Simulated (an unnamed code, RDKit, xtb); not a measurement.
# C6H6O2Si: which of the isomers drawn lies lowest?

Which of a sample of isomers of C6H6O2Si is the most stable in the gas at 298.15 K, and what are its properties? The sample is small against all isomers, and the most stable one of this formula need not be in it.

Plan: many cheap relaxations first (GFN2-xTB), then density-functional screening, relaxation at B3LYP-D3(BJ)/def2-SVP, vibrations (at GFN2-xTB) and a final energy. The numbers are computed, not measured.

## 1. Drawing up candidates

Isomers were taken from a list of plausible structures; this is a sample, not all of them. That gives 7 candidates.

```tsv
label	SMILES	spin
c106	C#Cc1ccc(O[SiH3])o1	singlet
c129	C=C=C(C#C[SiH3])C(=O)O	singlet
c423	C#CC1=CCO[SiH2]C1=O	singlet
c426	C#Cc1occc1O[SiH3]	singlet
c581	C#C[C@@H]([SiH3])C(=C=O)C=O	singlet
c620	O=C/C=C/C#CC(=O)[SiH3]	singlet
c927	C#C[Si@H](O)c1ccco1	singlet
```

Candidates are built by distance geometry, with a force field where one applies, in up to four conformers (letters a to d).

## 2. Search with GFN2-xTB

All 14 starts are relaxed the same way. One of them, c581b (taken from a list of plausible isomers, embedded by distance geometry and MMFF94), in full:

Contents of start.xyz:

```xyz
15
c581b
C     -2.056404     0.635867     0.503955
C     -0.866823     0.376871     0.666815
C      0.590581     0.036482     0.814947
C      0.786457    -1.374566     1.073538
C      1.378107    -2.145063     0.281146
C      0.217023    -2.045704     2.286361
O      1.948386    -2.897079    -0.461375
O     -0.325999    -1.393162     3.215964
Si     1.472333     1.253257     2.030467
H     -3.043280     0.794434     0.403788
H      1.038101     0.310682    -0.137819
H      1.514342     2.567547     1.515551
H      2.873636     0.757412     2.212768
H      0.844336     1.249937     3.399740
H      0.333001    -3.165810     2.383744
```

Started as:

```
xtb start.xyz --gfn 2 --opt
```

What it wrote (excerpt; [...] marks lines left out):

```text
* xtb version 6.7.1
[...]
          :  # basis functions                  48          :
[...]
          :  # electrons                        46          :
[...]
          :  Hamiltonian                  GFN2-xTB          :
[...]
          :  net charge                          0          :
          :  unpaired electrons                  0          :
[...]
   *** convergence criteria satisfied after 13 iterations ***
[...]
   *** GEOMETRY OPTIMIZATION CONVERGED AFTER 36 ITERATIONS ***
[...]
   *** convergence criteria satisfied after 3 iterations ***
[...]
         ::                     SUMMARY                     ::
         :::::::::::::::::::::::::::::::::::::::::::::::::::::
         :: total energy             -25.647579410861 Eh    ::
         :: gradient norm              0.000913535443 Eh/a0 ::
         :: HOMO-LUMO gap              2.550158404162 eV    ::
         ::.................................................::
         :: SCC energy               -26.062895034926 Eh    ::
         :: -> isotropic ES            0.043629218185 Eh    ::
         :: -> anisotropic ES          0.007922307029 Eh    ::
         :: -> anisotropic XC          0.009777124244 Eh    ::
         :: -> dispersion             -0.013375387900 Eh    ::
         :: repulsion energy           0.415315624064 Eh    ::
         :: add. restraining           0.000000000000 Eh    ::
         :: total charge              -0.000000000000 e     ::
         :::::::::::::::::::::::::::::::::::::::::::::::::::::
[...]
        23        2.0000           -0.3880344             -10.5590 (HOMO)
        24                         -0.2943178              -8.0088 (LUMO)
[...]
     #   Z          covCN         q      C6AA      α(0)
     1   6          1.909    -0.116    34.336     9.463
     2   6          2.012    -0.038    32.043     9.142
     3   6          3.763    -0.080    22.062     6.695
     4   6          2.962    -0.075    29.864     8.964
     5   6          1.861     0.257    25.224     8.112
     6   6          2.774     0.202    23.703     7.974
     7   8          0.856    -0.184    17.813     5.659
     8   8          1.033    -0.313    19.939     5.991
     9  14          3.852     0.468    97.563    18.893
    10   1          0.928     0.074     2.038     2.232
    11   1          0.924     0.031     2.571     2.508
    12   1          0.912    -0.117     6.186     3.890
    13   1          0.920    -0.079     4.871     3.452
    14   1          0.921    -0.064     4.463     3.304
[...]
molecular dipole:
                 x           y           z       tot (Debye)
 q only:        0.206      -0.021       0.010
   full:        0.016      -0.608      -0.317       1.742
molecular quadrupole (traceless):
[...]
          | TOTAL ENERGY              -25.647579410861 Eh   |
          | GRADIENT NORM               0.000913535443 Eh/α |
          | HOMO-LUMO GAP               2.550158404162 eV   |
           -------------------------------------------------
[...]
```

## 3. The minima found

14 of the 14 relaxations converged. 14 distinct structures remain:

```tsv
label	start	SMILES after	spin	energy (kcal/mol)
c106b	drawn	C#Cc1ccc(O[SiH3])o1	singlet	0.0
c106a	drawn	C#Cc1ccc(O[SiH3])o1	singlet	2.1
c426b	drawn	C#Cc1occc1O[SiH3]	singlet	4.2
c426a	drawn	C#Cc1occc1O[SiH3]	singlet	4.6
c927a	drawn	C#C[Si@H](O)c1ccco1	singlet	22.1
c423a	drawn	C#CC1=CCO[SiH2]C1=O	singlet	35.1
c581b	drawn	C#C[C@@H]([SiH3])C(=C=O)C=O	singlet	66.5
c129a	drawn	C=C=C(C#C[SiH3])C(=O)O	singlet	68.6
c129b	drawn	C=C=C(C#C[SiH3])C(=O)O	singlet	68.7
c581a	drawn	C#C[C@@H]([SiH3])C(=C=O)C=O	singlet	70.1
c581c	drawn	C#C[C@@H]([SiH3])C(=C=O)C=O	singlet	70.7
c581d	drawn	C#C[C@@H]([SiH3])C(=C=O)C=O	singlet	71.1
c620a	drawn	O=C/C=C/C#CC(=O)[SiH3]	singlet	79.5
c620b	drawn	O=C/C=C/C#CC(=O)[SiH3]	singlet	81.4
```

## 4. Screening with a density functional

A choice of the minima (the low ones first, few conformers of a pattern, up to a cap) and the lowest that fell apart get a single point at r2SCAN-D4/def2-SVP on the tight-binding geometry, and one at HF/STO-3G for comparison. The lowest singlets are also tried as triplets at the same geometry (label ending in t). The first, c106b:

Contents of input.yaml:

```yaml
basis:
  gaussian:
    orbitals: def2-SVP
crystal:
  periodic: [false, false, false]
  atoms:
    - symbol: C
      position_ang: [-2.830522, 1.596362, -0.444399]
    - symbol: C
      position_ang: [-1.871780, 0.897317, -0.253143]
    - symbol: C
      position_ang: [-0.747794, 0.093057, -0.018409]
    - symbol: C
      position_ang: [-0.588592, -1.264483, -0.101915]
    - symbol: C
      position_ang: [0.754708, -1.536943, 0.245797]
    - symbol: C
      position_ang: [1.319704, -0.323624, 0.517425]
    - symbol: O
      position_ang: [2.549420, -0.017497, 0.888301]
    - symbol: O
      position_ang: [0.431455, 0.672125, 0.364067]
    - symbol: Si
      position_ang: [3.120072, 1.497420, 1.190771]
    - symbol: H
      position_ang: [-3.677554, 2.189854, -0.616755]
    - symbol: H
      position_ang: [-1.339407, -1.976407, -0.377747]
    - symbol: H
      position_ang: [1.238242, -2.489663, 0.290616]
    - symbol: H
      position_ang: [3.004107, 2.320817, -0.010885]
    - symbol: H
      position_ang: [4.481771, 1.121900, 1.531545]
    - symbol: H
      position_ang: [2.367995, 2.101142, 2.288751]
total_charge: 0
hamiltonian:
  xc: r2scan
  dispersion: d4
scf:
  lower_state_search: off
```

Started as:

```
dft run input.yaml --threads 4 --pin off --max-ram 7830MiB --events-out events.jsonl --progress --plain --runs-dir runs
```

What it wrote (excerpt; [...] marks lines left out):

```text
Warning: RAYON_NUM_THREADS=4 ignored (pool sized by the plan → 4); use --threads N
Functional definition: r2SCAN
  name "r2SCAN"
[...]
1778 factors; their error is unknown
[...]
mean field -18272.50174929 eV, -671.5020537397 hartree, gradient 4.4e-6 eV, S^2 0.000000; 0 other end points of the search recorded, 0 dependent functions left out
reference -18272.50176199 eV, -671.5020542066 hartree; 36, 36 occupied and 124, 124 virtual orbitals, 1778 factors
Total energy: -18272.61264063 eV, -671.5061289214 hartree
Checks for a lower state left out: stability, starts, cluster_reference, orbital_swaps, neighbouring_geometries, increment
```

Run time: 2.6 s. Hardware: 4 threads of Arm Neoverse V1, shared host; peak memory 0.22 GiB.

Relative energies in kcal/mol, each column from its lowest structure that stays in one piece:

```tsv
label	SMILES	spin	GFN2-xTB	HF/STO-3G	r2SCAN-D4/def2-SVP
c927a	C#C[Si@H](O)c1ccco1	singlet	22.1	0.0	0.0
c106b	C#Cc1ccc(O[SiH3])o1	singlet	0.0	5.8	17.5
c106a	C#Cc1ccc(O[SiH3])o1	singlet	2.1	8.9	19.1
c426b	C#Cc1occc1O[SiH3]	singlet	4.2	14.6	22.9
c426a	C#Cc1occc1O[SiH3]	singlet	4.6	14.9	24.0
c927at	C#C[Si@H](O)c1ccco1	triplet	–	–	88.2
c106bt	C#Cc1ccc(O[SiH3])o1	triplet	–	–	88.3
```

## 5. Relaxing the best candidates

3 candidates are relaxed at B3LYP-D3(BJ)/def2-SVP (chosen among the lowest in one piece, one conformer a pattern). The first, c927a:

Contents of input.yaml:

```yaml
crystal:
  periodic: [false, false, false]
  atoms:
    - {symbol: C, position_ang: [-2.802440, 0.029554, 2.576742]}
    - {symbol: C, position_ang: [-1.896793, 0.367659, 1.862201]}
    - {symbol: C, position_ang: [0.955175, -0.226349, 1.214641]}
    - {symbol: C, position_ang: [1.727644, -0.324905, 2.339166]}
    - {symbol: C, position_ang: [2.672673, -1.346919, 2.100554]}
    - {symbol: C, position_ang: [2.411785, -1.803470, 0.844918]}
    - {symbol: O, position_ang: [-0.862593, 0.677340, -0.820503]}
    - {symbol: O, position_ang: [1.383137, -1.138164, 0.303236]}
    - {symbol: Si, position_ang: [-0.496468, 0.872867, 0.749492]}
    - {symbol: H, position_ang: [-3.593742, -0.257322, 3.208663]}
    - {symbol: H, position_ang: [-0.216387, 2.298992, 0.854512]}
    - {symbol: H, position_ang: [-0.825716, -0.177644, -1.241995]}
    - {symbol: H, position_ang: [1.623584, 0.265921, 3.226286]}
    - {symbol: H, position_ang: [3.437375, -1.693742, 2.765429]}
    - {symbol: H, position_ang: [2.870537, -2.569743, 0.250885]}
basis:
  gaussian: {orbitals: def2-SVP}
hamiltonian: {xc: {name: B3LYP}, dispersion: d3bj}
relax: {f_tol: 0.006}
scf: {lower_state_search: off}
```

Started as:

```
dft run input.yaml --threads 4 --pin off --max-ram 7830MiB --events-out events.jsonl --progress --plain --runs-dir runs
```

What it wrote (excerpt; [...] marks lines left out):

```text
Warning: RAYON_NUM_THREADS=4 ignored (pool sized by the plan → 4); use --threads N
[...]
Functional definition: B3LYP
  name "B3LYP"
[...]
1780 factors; integrals over basis functions are off by at most 5.6e-4 eV
[...]
mean field -18280.29001609 eV, -671.7882672657 hartree, gradient 2.9e-6 eV, S^2 0.000000; 0 other end points of the search recorded, 0 dependent functions left out
[...]
reference -18280.29031796 eV, -671.7882783591 hartree; 36, 36 occupied and 124, 124 virtual orbitals, 1780 factors
relax step   1: F+E_penalty+E_count = -18280.98797949 eV  Δ(F+E_penalty+E_count) = +0.000e0 eV  max|allowed force component| = 1.480e0 eV/Å  Δτ_max = 0.0000 Å  (18 SCF iters, accepted)
[...]
relax step   4: F+E_penalty+E_count = -18281.10566481 eV  Δ(F+E_penalty+E_count) = -3.260e-3 eV  max|allowed force component| = 1.160e-1 eV/Å  Δτ_max = 0.0357 Å  (23 SCF iters, accepted)
[...]
Atom 6 at    -0.865027     0.510693    -0.824236 Å, force    -0.000955    -0.002797    -0.001837 eV/Å
Atom 7 at     1.345147    -1.096840     0.290618 Å, force    -0.000160     0.000516    -0.000261 eV/Å
Atom 8 at    -0.553738     0.838832     0.775885 Å, force     0.001825     0.000256     0.001754 eV/Å
Atom 9 at    -3.722135    -0.136925     3.239333 Å, force    -0.000480     0.000256     0.000436 eV/Å
Atom 10 at    -0.300523     2.290410     0.936326 Å, force     0.000900     0.000722    -0.000202 eV/Å
Atom 11 at    -0.426705    -0.284722    -1.154977 Å, force    -0.000590     0.002072     0.001173 eV/Å
Atom 12 at     1.664462     0.243377     3.271656 Å, force    -0.000642    -0.000502     0.000334 eV/Å
Atom 13 at     3.499072    -1.718395     2.686708 Å, force     0.000105     0.000055    -0.000229 eV/Å
Atom 14 at     2.841746    -2.530144     0.130015 Å, force    -0.000498     0.000906     0.000435 eV/Å
Dipole moment:     0.261410    -0.324909     0.245008 e Å
Checks for a lower state left out: stability, starts, cluster_reference, orbital_swaps, neighbouring_geometries, increment
```

Run time: 40 s. Hardware: 4 threads of Arm Neoverse V1, shared host; peak memory 0.45 GiB.

Energy change by step (eV): 0.0000, -0.1005, -0.1144, -0.1177, -0.1217, -0.1175, -0.1261, -0.1270, -0.1298, -0.1301, -0.1302, -0.1302, -0.1302.

After the run. Bond lengths: C1–C2 1.218 Å, C3–C4 1.373 Å, C4–C5 1.433 Å, C5–C6 1.366 Å, C3–O8 1.379 Å, C6–O8 1.354 Å, C2–Si9 1.838 Å, C3–Si9 1.870 Å, O7–Si9 1.663 Å, C1–H10 1.075 Å, Si9–H11 1.482 Å, O7–H12 0.967 Å, C4–H13 1.088 Å, C5–H14 1.088 Å, C6–H15 1.087 Å. Some angles: C1–C2–Si9 179.0°, C3–C4–C5 107.2°, C4–C3–O8 108.4°, C4–C3–Si9 136.5°, O8–C3–Si9 115.1°, C4–C5–C6 105.9°, C5–C6–O8 110.3°, C3–O8–C6 108.1°, C2–Si9–C3 109.2°, C2–Si9–O7 112.1°.

## 6. After refinement

```tsv
label	spin	r2SCAN-D4/def2-SVP (kcal/mol)	B3LYP-D3(BJ)/def2-SVP, relaxed (kcal/mol)	time
c927a	singlet	0.0	0.0	40 s
c106b	singlet	17.5	15.9	28 s
c426b	singlet	22.9	20.4	26 s
```

c927a: Bond lengths: C1–C2 1.218 Å, C3–C4 1.373 Å, C4–C5 1.433 Å, C5–C6 1.366 Å, C3–O8 1.379 Å, C6–O8 1.354 Å, C2–Si9 1.838 Å, C3–Si9 1.870 Å, O7–Si9 1.663 Å, C1–H10 1.075 Å, Si9–H11 1.482 Å, O7–H12 0.967 Å, C4–H13 1.088 Å, C5–H14 1.088 Å, C6–H15 1.087 Å. Some angles: C1–C2–Si9 179.0°, C3–C4–C5 107.2°, C4–C3–O8 108.4°, C4–C3–Si9 136.5°, O8–C3–Si9 115.1°, C4–C5–C6 105.9°, C5–C6–O8 110.3°, C3–O8–C6 108.1°, C2–Si9–C3 109.2°, C2–Si9–O7 112.1°.

c106b: Bond lengths: C1–C2 1.216 Å, C2–C3 1.409 Å, C3–C4 1.376 Å, C4–C5 1.429 Å, C5–C6 1.372 Å, C6–O7 1.325 Å, C3–O8 1.388 Å, C6–O8 1.349 Å, O7–Si9 1.703 Å, C1–H10 1.073 Å, C4–H11 1.087 Å, C5–H12 1.086 Å, Si9–H13 1.486 Å, Si9–H14 1.482 Å, Si9–H15 1.486 Å. Some angles: C1–C2–C3 179.4°, C2–C3–C4 133.4°, C2–C3–O8 118.1°, C4–C3–O8 108.5°, C3–C4–C5 107.5°, C4–C5–C6 105.4°, C5–C6–O7 131.7°, C5–C6–O8 111.2°, O7–C6–O8 117.1°, C6–O7–Si9 126.4°.

c426b: Bond lengths: C1–C2 1.216 Å, C2–C3 1.408 Å, C4–C5 1.367 Å, C3–C6 1.388 Å, C5–C6 1.431 Å, C3–O7 1.377 Å, C4–O7 1.347 Å, C6–O8 1.341 Å, O8–Si9 1.689 Å, C1–H10 1.073 Å, C4–H11 1.087 Å, C5–H12 1.087 Å, Si9–H13 1.485 Å, Si9–H14 1.487 Å, Si9–H15 1.486 Å. Some angles: C1–C2–C3 178.9°, C2–C3–C6 132.2°, C2–C3–O7 119.3°, C6–C3–O7 108.5°, C4–C5–C6 105.6°, C5–C4–O7 111.2°, C3–C6–C5 106.8°, C3–C6–O8 129.4°, C5–C6–O8 123.8°, C3–O7–C4 107.8°.

## 7. Are they minima? Harmonic frequencies

The lowest few in one piece go on as finalists. In this search the thermal terms come from GFN2-xTB at its own nearest minimum. The first, c927a:

Contents of start.xyz:

```xyz
15
c927a
C     -2.900363     0.115095     2.593846
C     -1.970840     0.397335     1.859599
C      0.930086    -0.196696     1.249693
C      1.742900    -0.327219     2.348070
C      2.699134    -1.350925     2.047622
C      2.404555    -1.779800     0.784069
O     -0.865027     0.510693    -0.824236
O      1.345147    -1.096840     0.290618
Si    -0.553738     0.838832     0.775885
H     -3.722135    -0.136925     3.239333
H     -0.300523     2.290410     0.936326
H     -0.426705    -0.284722    -1.154977
H      1.664462     0.243377     3.271656
H      3.499072    -1.718395     2.686708
H      2.841746    -2.530144     0.130015
```

Started as:

```
xtb start.xyz --gfn 2 --ohess tight
```

What it wrote (excerpt; [...] marks lines left out):

```text
* xtb version 6.7.1
[...]
          :  # basis functions                  48          :
[...]
          :  # electrons                        46          :
[...]
          :  Hamiltonian                  GFN2-xTB          :
[...]
          :  net charge                          0          :
          :  unpaired electrons                  0          :
[...]
   *** convergence criteria satisfied after 15 iterations ***
[...]
   *** GEOMETRY OPTIMIZATION CONVERGED AFTER 21 ITERATIONS ***
[...]
   *** convergence criteria satisfied after 3 iterations ***
[...]
         ::                     SUMMARY                     ::
         :::::::::::::::::::::::::::::::::::::::::::::::::::::
         :: total energy             -25.718363880119 Eh    ::
         :: gradient norm              0.000232073609 Eh/a0 ::
         :: HOMO-LUMO gap              4.315954451910 eV    ::
         ::.................................................::
         :: SCC energy               -26.111846950656 Eh    ::
         :: -> isotropic ES            0.045714644951 Eh    ::
         :: -> anisotropic ES          0.001454593184 Eh    ::
         :: -> anisotropic XC          0.012627360886 Eh    ::
         :: -> dispersion             -0.011723854616 Eh    ::
         :: repulsion energy           0.393483070537 Eh    ::
         :: add. restraining           0.000000000000 Eh    ::
         :: total charge               0.000000000000 e     ::
         :::::::::::::::::::::::::::::::::::::::::::::::::::::
[...]
        23        2.0000           -0.3826416             -10.4122 (HOMO)
        24                         -0.2240332              -6.0963 (LUMO)
[...]
molecular dipole:
                 x           y           z       tot (Debye)
 q only:       -0.179      -0.107       0.039
   full:        0.056      -0.503       0.055       1.295
molecular quadrupole (traceless):
[...]
          | TOTAL ENERGY              -25.718363880128 Eh   |
          | TOTAL ENTHALPY            -25.608019663848 Eh   |
          | TOTAL FREE ENERGY         -25.654960049307 Eh   |
          | GRADIENT NORM               0.000232216566 Eh/α |
[...]
```

## 8. Thermal terms of the finalists

As xtb prints them, at 298.15 K, with its own treatment of low modes:

```tsv
label	SMILES	spin	lowest mode (cm⁻¹)	zero-point (kcal/mol)	G − E (kcal/mol)
c927a	C#C[Si@H](O)c1ccco1	singlet	19	62.3	39.8
c106b	C#Cc1ccc(O[SiH3])o1	singlet	71	60.0	38.0
c426b	C#Cc1occc1O[SiH3]	singlet	51	60.0	38.2
```

## 9. Last filter: a higher level

Each finalist gets a single point at CCSD(T)/def2-SVP + MP2/def2-TZVPP - MP2/def2-SVP.

c927a, CCSD(T)/def2-SVP:

Contents of input.yaml:

```yaml
crystal:
  periodic: [false, false, false]
  atoms:
    - symbol: C
      position_ang: [-2.900363, 0.115095, 2.593846]
    - symbol: C
      position_ang: [-1.970840, 0.397335, 1.859599]
    - symbol: C
      position_ang: [0.930086, -0.196696, 1.249693]
    - symbol: C
      position_ang: [1.742900, -0.327219, 2.348070]
    - symbol: C
      position_ang: [2.699134, -1.350925, 2.047622]
    - symbol: C
      position_ang: [2.404555, -1.779800, 0.784069]
    - symbol: O
      position_ang: [-0.865027, 0.510693, -0.824236]
    - symbol: O
      position_ang: [1.345147, -1.096840, 0.290618]
    - symbol: Si
      position_ang: [-0.553738, 0.838832, 0.775885]
    - symbol: H
      position_ang: [-3.722135, -0.136925, 3.239333]
    - symbol: H
      position_ang: [-0.300523, 2.290410, 0.936326]
    - symbol: H
      position_ang: [-0.426705, -0.284722, -1.154977]
    - symbol: H
      position_ang: [1.664462, 0.243377, 3.271656]
    - symbol: H
      position_ang: [3.499072, -1.718395, 2.686708]
    - symbol: H
      position_ang: [2.841746, -2.530144, 0.130015]
basis:
  gaussian: {orbitals: def2-SVP}
correlation: {method: ccsd_t, frozen_orbitals: {H: 0, O: 1, C: 1, Si: 5}}
```

Started as:

```
dft run input.yaml --threads 4 --pin off --max-ram 7830MiB --events-out events.jsonl --progress --plain --runs-dir runs
```

What it wrote (excerpt; [...] marks lines left out):

```text
Warning: RAYON_NUM_THREADS=4 ignored (pool sized by the plan → 4); use --threads N
Functional definition: HF
  name "HF"
[...]
1612 factors; integrals over basis functions are off by at most 1.3e-3 eV
[...]
mean field -18202.87828324 eV, -668.9434385551 hartree, gradient 2.2e-6 eV, S^2 0.000000; 0 other end points of the search recorded, 0 dependent functions left out; unrestricted orbitals would lower it
13 core orbitals not correlated: weight in the atoms' cores, before any rotation towards them, 1.000 or more for the frozen orbitals, at most 0.000 for the correlated occupied ones
reference -18202.87828324 eV, -668.9434385551 hartree; 23, 23 occupied and 124, 124 virtual orbitals, 1612 factors
second order -33.33882776 eV of doubles, -0.00000000 eV of singles
cycle   1  -33.39192915 eV  change   -5.3e-2 eV  update   1.5e-1
[...]
cycle  10  -34.60900901 eV  change    3.0e-5 eV  update   2.5e-5
perturbative correction -1.35829200 eV, -0.0499163104 hartree
Total energy: -18238.84558426 eV, -670.2652124879 hartree
```

It took 68 s on 4 threads of Arm Neoverse V1, shared host; peak memory 1.7 GiB.

[end of part 1 of 2]
